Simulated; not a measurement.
**H₉NOSn (built from SMILES N.O.[SnH4]): a barrier at many levels of theory**

Aim: the barrier and energy of one elementary step (Sn1–N7 formed, H2–H8 formed, H6–O9 formed, Sn1–H2 broken, H6–N7 broken, H8–O9 broken) from LDA up to coupled cluster, on fixed structures, to see where each rung fails.

The runs use an electronic-structure code, Gaussian basis; single points in def2-TZVPP on PBE0-D4/def2-TZVP structures.

Levels: SPW92, PBE-D4, BLYP-D4, r2SCAN-D4, B97M-V, PBE0-D4, B3LYP-D4, r2SCAN0-D4, BHLYP-D4, CAM-B3LYP-D4, wB97X-V, wB97M-V, B2PLYP, PBE-QIDH, RPA on PBE, Hartree-Fock, MP2, CCSD, CCSD(T). The reference is CCSD(T) at the basis limit, from triple and quadruple zeta. Zero-point energies come from PBE0-D4 vibrations.

Correlated methods freeze the cores. Filled d shells of the heavier atoms are correlated. Core potentials replace the inner electrons past krypton, and spin-orbit coupling is left out. B3LYP uses VWN-RPA correlation. B2PLYP carries no dispersion term here.

118 further runs of the same task are left out: 118 set aside as unsound or not needed.

### Step 1. Start, saddle and end, as given

Charge 0, multiplicity 1. The folders r, ts and p hold the start, the saddle and the end; their coordinates stand in the first inputs.

```tsv
pair	r (Å)	ts (Å)	p (Å)
Sn1–N7	3.022	2.172	2.056
H2–H8	1.928	0.970	0.750
H6–O9	2.137	1.282	0.979
Sn1–H2	1.713	2.178	4.082
H6–N7	1.017	1.206	1.891
H8–O9	0.965	1.282	2.482
```

### Step 2. SPW92/def2-TZVPP

The input, r/in.yaml:

```yaml
crystal:
  periodic: [false, false, false]
  atoms:
    - {symbol: Sn, position_ang: [-1.093307, -0.171060, -1.499285]}
    - {symbol: H, position_ang: [-0.933641, -1.267157, -0.192131]}
    - {symbol: H, position_ang: [0.414955, 0.277982, -2.144089]}
    - {symbol: H, position_ang: [-2.113248, 1.134686, -1.125262]}
    - {symbol: H, position_ang: [-1.891785, -1.091469, -2.722397]}
    - {symbol: H, position_ang: [0.944919, 0.710768, 1.152387]}
    - {symbol: N, position_ang: [0.345777, 1.371571, 0.664349]}
    - {symbol: H, position_ang: [0.515073, -1.525075, 1.054388]}
    - {symbol: O, position_ang: [1.228272, -1.341544, 1.677419]}
    - {symbol: H, position_ang: [0.934687, 2.097635, 0.275175]}
    - {symbol: H, position_ang: [-0.250423, 1.809022, 1.356518]}
    - {symbol: H, position_ang: [1.898722, -2.005357, 1.502926]}
basis:
  gaussian: {orbitals: def2-TZVPP}
hamiltonian: {xc: lda}
```

The input, ts/in.yaml:

```yaml
crystal:
  periodic: [false, false, false]
  atoms:
    - {symbol: Sn, position_ang: [-0.768537, 0.203930, -1.275341]}
    - {symbol: H, position_ang: [-0.197100, -1.605918, -0.206399]}
    - {symbol: H, position_ang: [0.412757, -0.361485, -2.363889]}
    - {symbol: H, position_ang: [-1.107470, 1.828736, -1.820449]}
    - {symbol: H, position_ang: [-2.299692, -0.534384, -1.181761]}
    - {symbol: H, position_ang: [0.661978, 0.116045, 1.133952]}
    - {symbol: N, position_ang: [0.041451, 0.989906, 0.580766]}
    - {symbol: H, position_ang: [0.374948, -1.476703, 0.565776]}
    - {symbol: O, position_ang: [1.041098, -1.029578, 1.565452]}
    - {symbol: H, position_ang: [0.588669, 1.820661, 0.381619]}
    - {symbol: H, position_ang: [-0.718388, 1.285504, 1.186131]}
    - {symbol: H, position_ang: [1.970286, -1.236716, 1.434143]}
basis:
  gaussian: {orbitals: def2-TZVPP}
hamiltonian: {xc: lda}
```

The input, p/in.yaml:

```yaml
crystal:
  periodic: [false, false, false]
  atoms:
    - {symbol: Sn, position_ang: [-0.761678, 0.678232, -1.166451]}
    - {symbol: H, position_ang: [-0.072575, -3.281823, -0.453783]}
    - {symbol: H, position_ang: [0.522671, -0.093689, -1.968210]}
    - {symbol: H, position_ang: [-1.482586, 1.849514, -2.190553]}
    - {symbol: H, position_ang: [-1.932804, -0.386797, -0.554325]}
    - {symbol: H, position_ang: [0.715973, 0.017885, 1.319833]}
    - {symbol: N, position_ang: [0.081621, 1.585804, 0.473800]}
    - {symbol: H, position_ang: [0.119180, -2.758205, 0.047122]}
    - {symbol: O, position_ang: [0.857005, -0.923861, 1.547590]}
    - {symbol: H, position_ang: [0.760996, 2.291572, 0.215433]}
    - {symbol: H, position_ang: [-0.609799, 2.044960, 1.055210]}
    - {symbol: H, position_ang: [1.801997, -1.023593, 1.674334]}
basis:
  gaussian: {orbitals: def2-TZVPP}
hamiltonian: {xc: lda}
```

Each run has its own folder and the same command.

On the command line:

```bash
dft run in.yaml --threads 4 --pin off --events-out ev --progress --plain --max-ram 9574MiB
```

Further steps of the session: PBE-D4/def2-TZVPP; BLYP-D4/def2-TZVPP; r2SCAN-D4/def2-TZVPP; B97M-V/def2-TZVPP; PBE0-D4/def2-TZVPP; B3LYP-D4/def2-TZVPP; r2SCAN0-D4/def2-TZVPP; BHLYP-D4/def2-TZVPP; CAM-B3LYP-D4/def2-TZVPP; wB97X-V/def2-TZVPP; wB97M-V/def2-TZVPP; B2PLYP/def2-TZVPP; PBE-QIDH/def2-TZVPP; RPA on PBE/def2-TZVPP; CCSD(T)/def2-TZVPP; MP2/def2-QZVPP; SPW92/def2-SVP; PBE-D4/def2-SVP; PBE0-D4/def2-SVP; wB97M-V/def2-SVP; CCSD(T)/def2-SVP; Vibrations of the start structure; Vibrations of the end structure.

Before running it: what results should come out? Wanted: barrier, CCSD(T)/CBS; reverse barrier, CCSD(T)/CBS; step energy, CCSD(T)/CBS; barrier with zero-point energy; step energy with zero-point energy; imaginary mode at the saddle; largest T1 diagnostic.

The runs gave:

| quantity | value |
| --- | --- |
| barrier, CCSD(T)/CBS | 1.836 eV |
| reverse barrier, CCSD(T)/CBS | 1.567 eV |
| step energy, CCSD(T)/CBS | +0.269 eV |
| barrier with zero-point energy | 1.733 eV |
| step energy with zero-point energy | +0.141 eV |
| imaginary mode at the saddle | 1246i cm⁻¹ |
| largest T1 diagnostic | 0.013 |

wB97X-V is the best functional here (+0.002 eV from CCSD(T)/CBS); SPW92 is the worst (-0.878 eV). Mean unsigned error by rung: LDA 0.878, GGA 0.432, meta-GGA 0.208, hybrid 0.166, range-separated hybrid 0.035, double hybrid 0.030 eV. PBE-D4 gives a barrier 0.490 eV too low, outside chemical accuracy (1 kcal/mol, 0.043 eV). Every functional without exact exchange puts the barrier too low, the usual mark of self-interaction error, which favours the spread-out density of a saddle. The barrier rises with the share of exact exchange, from BLYP-D4 through B3LYP-D4 to BHLYP-D4 (-0.374, -0.161, +0.143 eV). Hartree-Fock, with no correlation, is off by +0.853 eV. Zero-point motion lowers the barrier by 0.103 eV.

Timing: 189 of the runs behind this (inputs of 2 to 12 atoms) took 0.05 s to 2.2 min of wall time each (median 0.85 s), on 4 threads of Arm Neoverse V2. Of these: BLYP-D4/def2-TZVPP (9 runs, 2 to 12 atoms), 0.1 to 1.5 s each; BHLYP-D4/def2-TZVPP (9 runs, 2 to 12 atoms), 0.1 to 2 s each; r2SCAN-D4/def2-TZVPP (9 runs, 2 to 12 atoms), 0.25 to 2.8 s each; B97M-V/def2-TZVPP (9 runs, 2 to 12 atoms), 0.15 to 6 s each; wB97M-V/def2-SVP (3 runs, 12 atoms), 2.7 to 3.2 s each; PBE0-D4/def2-TZVP (2 runs, 12 atoms), 47 to 68 s each. Each time covers all that its run computed. The hosts were shared, and the program was a development build.
